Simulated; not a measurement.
**SrCdCl4: a trial structure relaxed**

Aim: relax a trial structure of SrCdCl4 and see where it ends.

Computed with an electronic-structure code (DFT PBE, scalar-relativistic, plane waves, PAW, unless a step's input says otherwise).

## Step 1: Starting point

It takes space group P4/mmm (No. 123, tetragonal). Conventional cell: a = 4.705 Å, b = 4.705 Å, c = 6.655 Å, α = 90.00°, β = 90.00°, γ = 90.00°. Sr (site symmetry 4/mmm) has 8 Cl at 2.88 Å as nearest neighbours. Cd (site symmetry 4/mmm) has 8 Cl at 2.88 Å as nearest neighbours. Cl (site symmetry 2mm) is surrounded by 2 Sr at 2.88 Å and 2 Cd at 2.88 Å.

Coordinates:

```cif
data_structure
_symmetry_space_group_name_H-M 'P4/mmm'
_symmetry_Int_Tables_number 123
_cell_length_a 4.7055
_cell_length_b 4.7055
_cell_length_c 6.6545
_cell_angle_alpha 90.000
_cell_angle_beta 90.000
_cell_angle_gamma 90.000
_cell_volume 147.34
loop_
_atom_site_label
_atom_site_type_symbol
_atom_site_symmetry_multiplicity
_atom_site_Wyckoff_symbol
_atom_site_fract_x
_atom_site_fract_y
_atom_site_fract_z
_atom_site_occupancy
Sr1 Sr 1 a 0.00000 0.00000 0.00000 1
Cd1 Cd 1 d 0.50000 0.50000 0.50000 1
Cl1 Cl 4 i 0.50000 0.00000 0.25000 1
```

Recipe of the guess: ordered mixture on the cation sites of fluorite (P4/mmm, No. 123). The dimensions are guesses.

## Step 2: Probe: one point on a coarse mesh

The input, input.yaml:

```yaml
crystal:
  lattice:
    - [4.7054698, 0.0, 0.0]
    - [0.0, 4.7054698, 0.0]
    - [0.0, 0.0, 6.6545392]
  atoms:
    - { symbol: Sr, position: [0.0, 0.0, 0.0] }
    - { symbol: Cd, position: [0.5, 0.5, 0.5] }
    - { symbol: Cl, position: [0.5, 0.0, 0.25] }
    - { symbol: Cl, position: [0.0, 0.5, 0.75] }
    - { symbol: Cl, position: [0.5, 0.0, 0.75] }
    - { symbol: Cl, position: [0.0, 0.5, 0.25] }
basis:
  ecutwfc: 420
kpoints:
  mp_grid: { grid: [4, 4, 4] }
hamiltonian:
  xc: pbe
scf:
  occupations: { method: gaussian, width: 0.1 }
  lower_state_search: "off"
output:
  forces: true
  stress: true
  eigenvalues: true
```

Started as:

```bash
dft run input.yaml --threads 1 --pin off --max-ram 2048MiB --backend cpu --events-out ev --progress --plain --runs-dir out
```

Standard output (excerpt; [...] marks lines left out):

```text
[...]
SCF converged after 6 iterations
Free energy (F): -16126.446475 eV
[...]
E sigma→0 (E₀):  -16126.446475 eV
Fermi energy:    5.696197 eV
[...]
--- Forces (eV/Å), atoms counted from 1 ---
  atom   1  Sr    -0.00000000     0.00000000     0.00000000
  atom   2  Cd     0.00000000    -0.00000000    -0.00000000
  atom   3  Cl    -0.00000000     0.00000000     0.63426029
  atom   4  Cl     0.00000000     0.00000000    -0.63426029
  atom   5  Cl     0.00000000     0.00000000    -0.63426029
  atom   6  Cl    -0.00000000     0.00000000     0.63426029
[...]
--- Stress (GPa, compression-positive) ---
        3.712854       0.000000       0.000000
        0.000000       3.712854       0.000000
        0.000000       0.000000       3.638944
  P = ⅓ Tr σ = 3.6882 GPa (36.882 kbar)
--- Band table (eV; the first three rows and the last of 18) ---
[...]
```

It took 3.9 s on 1 thread of Arm Neoverse V2, shared host; peak memory 0.39 GiB.

From the probe: pressure 3.7 GPa, largest force 0.63 eV/Å, gap on this mesh 1.96 eV. A guess like this is first relaxed loosely on the coarse mesh.

## Step 3: A loose first relaxation

Edit input.yaml of step 2 so:

```diff
@@ -25 +25,6 @@
   eigenvalues: true
+relax:
+  adjacent_minimum: "off"
+  f_tol: 0.04
+  max_steps: 70
+  cell: { stress_tol: 0.4 }
```

Started as:

```bash
dft run input.yaml --threads 1 --pin off --max-ram 2048MiB --backend cpu --events-out ev --progress --plain --runs-dir out
```

Standard output:

```text
Warning: RAYON_NUM_THREADS=1 ignored (pool sized by the plan → 1); use --threads N
Engine: dft, aarch64-unknown-linux-gnu
Pseudopotentials: kind: paw
Pseudopotential: Sr, paw, valence charge 10, recommended cutoff 420 eV (normal), Sr.paw
Pseudopotential: Cd, paw, valence charge 20, recommended cutoff 420 eV (normal), Cd.paw
Pseudopotential: Cl, paw, valence charge 7, recommended cutoff 420 eV (normal), Cl.paw
Functional definition: PBE
  parameter kappa = 0.804
  parameter beta = 0.06672455060314922
  exchange = pbe_x(kappa = kappa, mu = beta*pi^2/3)
  correlation = pbe_c(beta = beta)
Crystal: 6 atoms, lattice volume = 147.341 Å³
Basis set: ecut = 420 eV, 2887 PW (Γ), exchange–correlation on 64×64×90 points (8 copies of the dense FFT grid, shifted against one another)
Bands: 35, of which v1, the nominal top of the filled ones, is band 29 counted from 1 (28 counted from 0)
Symmetry: 16 space group operations
Space group: P4/mmm (ITA 123), of the structure as read, at distance tolerance 5.3e-5 Å
k-points: 18 of 64
Non-local potential: Sr, projectors of the file, l = 0: 3, l = 1: 2, l = 2: 2
Non-local potential: Cd, projectors of the file, l = 0: 3, l = 1: 2, l = 2: 2, l = 3: 1
Non-local potential: Cl, projectors of the file, l = 0: 2, l = 1: 2, l = 2: 2
PAW form: soft (Blöchl's): semilocal exchange-correlation on the pseudo side does not see the compensation charge
PAW one-centre angular grid: Sr, 110 points (default); XC on 64 Gauss nodes
PAW one-centre angular grid: Cd, 590 points (default); XC on 64 Gauss nodes
PAW one-centre angular grid: Cl, 110 points (default); XC on 64 Gauss nodes
Initial density: superposition of atomic densities (neutral atoms: chi_scale 0, normalization atom), corrected by the library's trained network
Initial wavefunctions: pseudopotential atomic-orbital guess
Functional: x = pbe(κ = 0.804, μ = 0.2195149727645171), c = pbe(β = 0.06672455060314922)
SCF iter   1: F=—  HF=-16126.444268 eV  |F-HF|=—  |Δ(HF+E_count)|=         —  Δρ=1.07e-3  dr2=6.46e-3  ethr=1.77e-3  ⟨swp⟩=9.6  Hψ=3204  notcnv=0  defer=5
preconditioner: auto → Resta (q_TF=auto, 2.336 Å⁻¹)  ε∞=3.8  [insulator: Δε(μ)=1.944 eV  Ē_g=12.684 eV  σ=0.100 eV  W_gap=1.00  n_scr=36 (ndim 8)  ℏωp=21.2 eV  f_vac=0.091  D(μ)=0.00/eV (n_scr^D=0)  ε∞_Penn≈3.8]
SCF iter   2: F=—  HF=-16126.446274 eV  |F-HF|=—  |Δ(HF+E_count)|=   2.01e-3  Δρ=4.39e-4  dr2=3.46e-4  ethr=1.11e-5  ⟨swp⟩=2.7  Hψ=1277  notcnv=0  defer=4
SCF iter   3: F=—  HF=-16126.446358 eV  |F-HF|=—  |Δ(HF+E_count)|=   8.36e-5  Δρ=2.03e-4  dr2=7.92e-5  ethr=5.97e-7  ⟨swp⟩=2.6  Hψ=979  notcnv=0  defer=4
SCF iter   4: F=—  HF=-16126.446470 eV  |F-HF|=—  |Δ(HF+E_count)|=   1.12e-4  Δρ=3.46e-5  dr2=2.34e-6  ethr=1.36e-7  ⟨swp⟩=2.0  Hψ=960  notcnv=0  defer=4
SCF iter   5: F=—  HF=-16126.446474 eV  |F-HF|=—  |Δ(HF+E_count)|=   4.41e-6  Δρ=1.32e-5  dr2=3.34e-7  ethr=4.03e-9  ⟨swp⟩=2.0  Hψ=1092  notcnv=0  defer=4
SCF iter   6: F=-16126.446475 eV  HF=-16126.446475 eV  |F-HF|=2.33e-8  |Δ(HF+E_count)|=   3.02e-7  Δρ=6.06e-6  dr2=7.80e-8  ethr=1.72e-10  ⟨swp⟩=10.9  Hψ=3111  notcnv=0
SCF 1 converged in 6 iterations: F = -16126.446475 eV  dr2 = 7.80e-8
relax step   1: F+E_penalty+E_count = -16126.44647477 eV  Δ(F+E_penalty+E_count) = +0.000e0 eV  max|allowed force component| = 6.343e-1 eV/Å  Δτ_max = 0.0000 Å  P = +3.688 GPa  Ω = 147.341 Å³  (6 SCF iters, dr2 threshold 1.00e-7 eV, accepted)
Crystal: 6 atoms, lattice volume = 162.416 Å³
Basis set: ecut = 420 eV, 3203 PW (Γ), exchange–correlation on 64×64×90 points (8 copies of the dense FFT grid, shifted against one another)
Initial density: handed on by an earlier stage of this run
Initial wavefunctions: those handed on with the density
iter 1 solved again at ethr=2.27e-4 eV; its pass at ethr=3.10e-3 eV (dr2=1.32e-1 eV) is discarded
SCF iter   1: F=—  HF=-16126.570291 eV  |F-HF|=—  |Δ(HF+E_count)|=         —  Δρ=7.46e-3  dr2=1.33e-1  ethr=2.27e-4  ⟨swp⟩=1.4  Hψ=3215  notcnv=0
preconditioner: auto → Resta (q_TF=auto, 2.298 Å⁻¹)  ε∞=3.6  [insulator: Δε(μ)=1.902 eV  Ē_g=12.447 eV  σ=0.100 eV  W_gap=1.00  n_scr=36 (ndim 8)  ℏωp=20.2 eV  f_vac=0.121  D(μ)=0.00/eV (n_scr^D=0)  ε∞_Penn≈3.6]
SCF iter   2: F=—  HF=-16126.534991 eV  |F-HF|=—  |Δ(HF+E_count)|=   3.53e-2  Δρ=4.01e-3  dr2=4.03e-2  ethr=2.27e-4  ⟨swp⟩=3.9  Hψ=1181  notcnv=0
SCF iter   3: F=—  HF=-16126.521385 eV  |F-HF|=—  |Δ(HF+E_count)|=   1.36e-2  Δρ=1.19e-3  dr2=4.06e-3  ethr=6.94e-5  ⟨swp⟩=2.9  Hψ=1228  notcnv=0  defer=21
SCF iter   4: F=—  HF=-16126.520493 eV  |F-HF|=—  |Δ(HF+E_count)|=   8.92e-4  Δρ=4.26e-4  dr2=3.47e-4  ethr=7.00e-6  ⟨swp⟩=2.3  Hψ=1044  notcnv=0  defer=21
SCF iter   5: F=—  HF=-16126.520716 eV  |F-HF|=—  |Δ(HF+E_count)|=   2.23e-4  Δρ=1.43e-4  dr2=4.62e-5  ethr=5.98e-7  ⟨swp⟩=2.0  Hψ=1009  notcnv=0  defer=23
SCF iter   6: F=—  HF=-16126.520762 eV  |F-HF|=—  |Δ(HF+E_count)|=   4.52e-5  Δρ=3.34e-5  dr2=4.03e-6  ethr=7.97e-8  ⟨swp⟩=2.5  Hψ=1092  notcnv=0  defer=24
SCF iter   7: F=-16126.520771 eV  HF=-16126.520770 eV  |F-HF|=4.26e-7  |Δ(HF+E_count)|=   8.51e-6  Δρ=7.53e-6  dr2=1.26e-7  ethr=1.03e-9  ⟨swp⟩=11.7  Hψ=3229  notcnv=0
the search or the solves at the SCF's close seem to have found levels that the self-consistency loop had missed (the run counts 2). By its estimate they hold under 1e-12 electrons; where the run keeps them, the occupations were computed again with them
SCF 2 converged in 7 iterations: F = -16126.520771 eV  dr2 = 1.26e-7
relax step   2: F+E_penalty+E_count = -16126.52077050 eV  Δ(F+E_penalty+E_count) = -7.430e-2 eV  max|allowed force component| = 6.833e-1 eV/Å  Δτ_max = 0.1783 Å  P = -0.651 GPa  Ω = 162.416 Å³  energy of the carried Pulay correction = -1.205e-3 eV  (7 SCF iters, dr2 threshold 6.00e-7 eV, accepted)
Crystal: 6 atoms, lattice volume = 158.994 Å³
Basis set: ecut = 420 eV, 3059 PW (Γ), exchange–correlation on 64×64×90 points (8 copies of the dense FFT grid, shifted against one another)
iter 1 solved again at ethr=3.87e-5 eV; its pass at ethr=3.10e-3 eV (dr2=2.24e-2 eV) is discarded
SCF iter   1: F=—  HF=-16126.671821 eV  |F-HF|=—  |Δ(HF+E_count)|=         —  Δρ=3.57e-3  dr2=2.28e-2  ethr=3.87e-5  ⟨swp⟩=1.2  Hψ=3058  notcnv=0
preconditioner: auto → Resta (q_TF=auto, 2.306 Å⁻¹)  ε∞=3.7  [insulator: Δε(μ)=1.891 eV  Ē_g=12.466 eV  σ=0.100 eV  W_gap=1.00  n_scr=36 (ndim 8)  ℏωp=20.4 eV  f_vac=0.103  D(μ)=0.00/eV (n_scr^D=0)  ε∞_Penn≈3.7]
SCF iter   2: F=—  HF=-16126.666359 eV  |F-HF|=—  |Δ(HF+E_count)|=   5.46e-3  Δρ=1.67e-3  dr2=4.27e-3  ethr=3.87e-5  ⟨swp⟩=2.0  Hψ=832  notcnv=0
SCF iter   3: F=—  HF=-16126.665493 eV  |F-HF|=—  |Δ(HF+E_count)|=   8.65e-4  Δρ=4.50e-4  dr2=4.58e-4  ethr=7.36e-6  ⟨swp⟩=2.6  Hψ=1085  notcnv=0
SCF iter   4: F=—  HF=-16126.665562 eV  |F-HF|=—  |Δ(HF+E_count)|=   6.93e-5  Δρ=1.30e-4  dr2=3.10e-5  ethr=7.90e-7  ⟨swp⟩=2.1  Hψ=1020  notcnv=0
SCF iter   5: F=—  HF=-16126.665571 eV  |F-HF|=—  |Δ(HF+E_count)|=   8.65e-6  Δρ=5.63e-5  dr2=5.51e-6  ethr=5.35e-8  ⟨swp⟩=2.0  Hψ=1080  notcnv=0
SCF iter   6: F=-16126.665576 eV  HF=-16126.665575 eV  |F-HF|=1.03e-6  |Δ(HF+E_count)|=   4.21e-6  Δρ=1.23e-5  dr2=5.82e-7  ethr=1.03e-9  ⟨swp⟩=6.3  Hψ=3222  notcnv=0
SCF 3 converged in 6 iterations: F = -16126.665576 eV  dr2 = 5.82e-7
relax step   3: F+E_penalty+E_count = -16126.66557632 eV  Δ(F+E_penalty+E_count) = -1.448e-1 eV  max|allowed force component| = 4.598e-2 eV/Å  Δτ_max = 0.0859 Å  P = -0.119 GPa  Ω = 158.994 Å³  energy of the carried Pulay correction = -9.418e-4 eV  (6 SCF iters, dr2 threshold 6.00e-7 eV, accepted)
Crystal: 6 atoms, lattice volume = 158.503 Å³
Basis set: ecut = 420 eV, 3051 PW (Γ), exchange–correlation on 64×64×90 points (8 copies of the dense FFT grid, shifted against one another)
iter 1 solved again at ethr=3.99e-7 eV; its pass at ethr=3.10e-3 eV (dr2=2.31e-4 eV) is discarded
SCF iter   1: F=—  HF=-16126.666533 eV  |F-HF|=—  |Δ(HF+E_count)|=         —  Δρ=3.09e-4  dr2=1.86e-4  ethr=3.99e-7  ⟨swp⟩=3.0  Hψ=3119  notcnv=0
preconditioner: auto → Resta (q_TF=auto, 2.307 Å⁻¹)  ε∞=3.7  [insulator: Δε(μ)=1.939 eV  Ē_g=12.490 eV  σ=0.100 eV  W_gap=1.00  n_scr=36 (ndim 8)  ℏωp=20.4 eV  f_vac=0.105  D(μ)=0.00/eV (n_scr^D=0)  ε∞_Penn≈3.7]
SCF iter   2: F=—  HF=-16126.666488 eV  |F-HF|=—  |Δ(HF+E_count)|=   4.47e-5  Δρ=1.57e-4  dr2=5.36e-5  ethr=3.20e-7  ⟨swp⟩=2.5  Hψ=1055  notcnv=0
SCF iter   3: F=—  HF=-16126.666559 eV  |F-HF|=—  |Δ(HF+E_count)|=   7.05e-5  Δρ=4.17e-5  dr2=4.95e-6  ethr=9.25e-8  ⟨swp⟩=2.0  Hψ=1013  notcnv=0
SCF iter   4: F=—  HF=-16126.666559 eV  |F-HF|=—  |Δ(HF+E_count)|=   2.36e-7  Δρ=1.62e-5  dr2=4.62e-7  ethr=8.54e-9  ⟨swp⟩=2.4  Hψ=1058  notcnv=0
SCF iter   5: F=-16126.666559 eV  HF=-16126.666559 eV  |F-HF|=6.61e-8  |Δ(HF+E_count)|=   2.16e-7  Δρ=6.22e-6  dr2=7.24e-8  ethr=2.28e-10  ⟨swp⟩=6.9  Hψ=2809  notcnv=0
SCF 4 converged in 5 iterations: F = -16126.666559 eV  dr2 = 7.24e-8
relax step   4: F+E_penalty+E_count = -16126.66655892 eV  Δ(F+E_penalty+E_count) = -9.826e-4 eV  max|allowed force component| = 4.159e-4 eV/Å  Δτ_max = 0.0074 Å  P = +0.004 GPa  Ω = 158.503 Å³  energy of the carried Pulay correction = -9.036e-4 eV  (5 SCF iters, dr2 threshold 1.32e-7 eV, accepted)
Basis set: ecut = 420 eV, 3051 PW (Γ), exchange–correlation on 72×72×96 points (8 copies of the dense FFT grid, shifted against one another)
Initial wavefunctions: pseudopotential atomic-orbital guess (no wavefunctions were taken with the density)
iter 1 solved again at ethr=2.49e-6 eV; its pass at ethr=3.10e-3 eV (dr2=1.44e-3 eV) is discarded
SCF iter   1: F=—  HF=-16126.667397 eV  |F-HF|=—  |Δ(HF+E_count)|=         —  Δρ=8.42e-5  dr2=1.86e-6  ethr=2.49e-6  ⟨swp⟩=3.1  Hψ=4739  notcnv=0
eigensolver tolerance schedule: the retry pair's looser diagonalisation over-reported the residual by 775.41 of it (diagonalisation noise at 1.65 of the residual, at the tolerance the schedule requests for it); recorded, not acted on — ethr = c·dr2/N_el stays at c = 1.0e-1
preconditioner: auto → Resta (q_TF=auto, 2.307 Å⁻¹)  ε∞=3.7  [insulator: Δε(μ)=1.942 eV  Ē_g=12.493 eV  σ=0.100 eV  W_gap=1.00  n_scr=36 (ndim 8)  ℏωp=20.4 eV  f_vac=0.104  D(μ)=0.00/eV (n_scr^D=0)  ε∞_Penn≈3.7]
SCF iter   2: F=—  HF=-16126.667390 eV  |F-HF|=—  |Δ(HF+E_count)|=   7.33e-6  Δρ=3.96e-5  dr2=5.18e-7  ethr=3.20e-9  ⟨swp⟩=2.9  Hψ=1268  notcnv=0
SCF iter   3: F=—  HF=-16126.667396 eV  |F-HF|=—  |Δ(HF+E_count)|=   5.82e-6  Δρ=1.06e-5  dr2=3.96e-8  ethr=8.92e-10  ⟨swp⟩=2.0  Hψ=746  notcnv=0
SCF iter   4: F=-16126.667396 eV  HF=-16126.667396 eV  |F-HF|=5.21e-9  |Δ(HF+E_count)|=   3.26e-7  Δρ=1.03e-6  dr2=2.95e-9  ethr=6.62e-12  ⟨swp⟩=5.9  Hψ=3172  notcnv=0
SCF 5 converged in 4 iterations: F = -16126.667396 eV  dr2 = 2.95e-9
relax step   5: F+E_penalty+E_count = -16126.66739619 eV  Δ(F+E_penalty+E_count) = -8.373e-4 eV  max|allowed force component| = 3.765e-4 eV/Å  Δτ_max = 0.0000 Å  P = +0.003 GPa  Ω = 158.503 Å³  stress off target by 7.38e-3 GPa  SCF on the basis re-selected at this cell (its energy is not comparable with the rows above)  (4 SCF iters)
basis re-selected at this cell: Δ(F+E_penalty+E_count) = -8.373e-4 eV, ΔP = -0.002 GPa vs the last step (what re-selecting the basis moved, of the pressure what is left beyond the Pulay correction that the steps carried, after the strain that the cell walked since its last selection, with what the two solves' SCF thresholds leave and, on support functions, any second-order correction that the steps lacked; it is no measure of the basis error at this ecutwfc). The dense FFT grid was sized anew with the basis: this SCF ran on 36×36×48 points, the steps before it on 32×32×45, so part of this shift can come from that change (see relax.cell in the input reference). This SCF's stress stands 7.38e-3 GPa from its target on what of the cell is left free (relax.cell.stress_tol is 4.00e-1 GPa) and its largest allowed force component is 3.76e-4 eV/Å (relax.f_tol is 4.00e-2 eV/Å): within both
SCF converged after 4 iterations
Free energy (F): -16126.667396 eV
Harris-Foulkes:  -16126.667396 eV  (|F-HF|=5.21e-9)
Internal energy: -16126.667396 eV  (E = F + TS)
E sigma→0 (E₀):  -16126.667396 eV
Fermi energy:    4.856049 eV
--- Per-component energies (eV) ---
  E_band       = -714.834874
  E_kinetic    = 1393.833186
  E_local      = -6054.525370  (includes V_loc(G=0)·N_el)
  E_nonlocal   = 351.766961
  E_hartree    = 2518.652928
  E_xc         = -778.058597
  E_vxc        = -870.959012  (∫ρ·V_xc dr)
  E_paw        = -9417.505671  (= ΣΔE_a)
  E_vpaw       = -572.256264  (= ΣTr[D̂ρ^β])
  E_aug_tail   = 0.000373  (compensation charges beyond the density's cutoff)
  E_ewald      = -4140.831207
  E_smearing   = -0.000000  (= −TS)
  E_closure    = 0.000000  (closes the sum)
  Σ components = -16126.667396   (vs F -16126.667396, Δ=0.00e0)
--- Forces (eV/Å), atoms counted from 1 ---
  atom   1  Sr     0.00000000    -0.00000000     0.00000000
  atom   2  Cd     0.00000000     0.00000000     0.00000000
  atom   3  Cl    -0.00000000     0.00000000    -0.00037650
  atom   4  Cl     0.00000000    -0.00000000     0.00037650
  atom   5  Cl     0.00000000    -0.00000000     0.00037650
  atom   6  Cl    -0.00000000     0.00000000    -0.00037650
  max |Σ_I F_I| component: 4.34e-19 eV/Å
--- Stress (GPa, compression-positive) ---
        0.007375       0.000000       0.000000
        0.000000       0.007375       0.000000
        0.000000       0.000000      -0.006953
  P = ⅓ Tr σ = 0.0026 GPa (0.026 kbar)
--- Band table (eV; the first three rows and the last of 18) ---
  k-point 0: bands = ["-97.0772", "-58.1641", "-58.1521", "-58.1521", "-29.0322", "-11.2692", "-11.0635", "-11.0635", "-9.8305", "-9.1058", "-9.0979", "-8.7255", "-3.1021", "-3.1021", "-2.9907", "-2.9700", "-2.9258", "0.4092", "1.3780", "1.3780", "1.8864", "1.8864", "1.9179", "3.3161", "3.3677", "3.3677", "3.6659", "3.6659", "3.8240", "5.8254", "9.5178", "9.8848", "10.5117", "10.7280", "10.9434"]
  k-point 1: bands = ["-97.0772", "-58.1641", "-58.1521", "-58.1521", "-29.0322", "-11.2841", "-11.0635", "-11.0635", "-9.7258", "-9.2006", "-9.0626", "-8.7762", "-3.1020", "-3.1020", "-2.9877", "-2.9586", "-2.9258", "0.6878", "1.3088", "1.3088", "1.9917", "1.9917", "2.1429", "2.7445", "3.3244", "3.3244", "3.4715", "3.6711", "3.6711", "6.1440", "9.3515", "9.8061", "10.5294", "10.8656", "10.8656"]
  k-point 2: bands = ["-97.0772", "-58.1641", "-58.1521", "-58.1521", "-29.0322", "-11.2984", "-11.0635", "-11.0635", "-9.5344", "-9.3906", "-8.9936", "-8.8526", "-3.1018", "-3.1018", "-2.9848", "-2.9474", "-2.9258", "1.1798", "1.2549", "1.2549", "2.0248", "2.0863", "2.0863", "2.7246", "2.7704", "3.2731", "3.2731", "3.6801", "3.6801", "6.4105", "9.0534", "10.0641", "10.5478", "10.7911", "10.7911"]
  k-point 17: bands = ["-97.0772", "-58.1641", "-58.1521", "-58.1521", "-29.0292", "-11.2770", "-11.2770", "-11.0582", "-9.3230", "-9.3230", "-8.9350", "-8.9350", "-3.0207", "-2.9772", "-2.9497", "-2.9057", "-2.9057", "-0.0510", "0.8270", "1.2104", "1.5182", "1.9072", "1.9072", "2.8815", "2.8815", "3.6198", "3.7362", "3.7771", "3.8817", "7.3818", "9.5859", "10.7867", "10.7867", "11.0232", "11.9573"]
--- Relaxed structure (4 steps of the walk, 4 accepted, 1 SCFs on fresh bases) ---
  F+E_penalty+E_count = -16126.66739619 eV   max|allowed force component| = 3.765e-4 eV/Å   (the final SCF, on the basis selected at the relaxed cell)
  cell:  # Å, volume = 158.5032 Å³
    - [4.8048500648161845, 2.35923671419284e-34, -1.7158085194129742e-34]
    - [-2.16620825575888e-33, 4.8048500648161845, 3.0026649089727046e-34]
    - [2.4265196754907655e-34, 4.24640943210884e-34, 6.865597679059082]
  atoms:
    - { symbol: Sr, position: [-1.678886339435482e-33, -7.0651523535897734e-34, -3.6930054064456914e-19] }
    - { symbol: Cd, position: [0.5, 0.5, 0.5000000000000001] }
    - { symbol: Cl, position: [0.5, 9.50813782457533e-34, 0.26278231241920397] }
    - { symbol: Cl, position: [7.767297501500654e-34, 0.5, 0.7372176875807961] }
    - { symbol: Cl, position: [0.5, 1.0326729814853215e-33, 0.7372176875807961] }
    - { symbol: Cl, position: [9.046347486309846e-34, 0.5, 0.2627823124192039] }
```

It took 24 s on 1 thread of Arm Neoverse V2, shared host; peak memory 0.43 GiB.

Step by step:

```csv
step,energy from step 1 (eV/cell),largest force component (eV/Å),pressure (GPa),volume (Å³)
1,0.0000,0.6343,3.69,147.34
2,-0.0743,0.6833,-0.65,162.42
3,-0.2191,0.0460,-0.12,158.99
4,-0.2201,0.0004,0.00,158.50
5,-0.2209,0.0004,0.00,158.50
```

Step 1 is the start. Step 5 repeats the geometry before it on a plane-wave basis chosen anew for that cell, so its energy need not be comparable with the rows above.

|  | before | after | change |
| --- | --- | --- | --- |
| a (Å) | 4.705 | 4.805 | +2.1 % |
| b (Å) | 4.705 | 4.805 | +2.1 % |
| c (Å) | 6.655 | 6.866 | +3.2 % |
| volume (Å³/atom) | 24.56 | 26.42 | +7.6 % |
| shortest distance (Å) | 2.882 | 2.902 | +0.7 % |
| space group (0.01 Å) | P4/mmm | P4/mmm | same |

The run keeps the 16 symmetry operations of the start, so it could not have lowered the symmetry.

(Continued in part 2 of 2.)
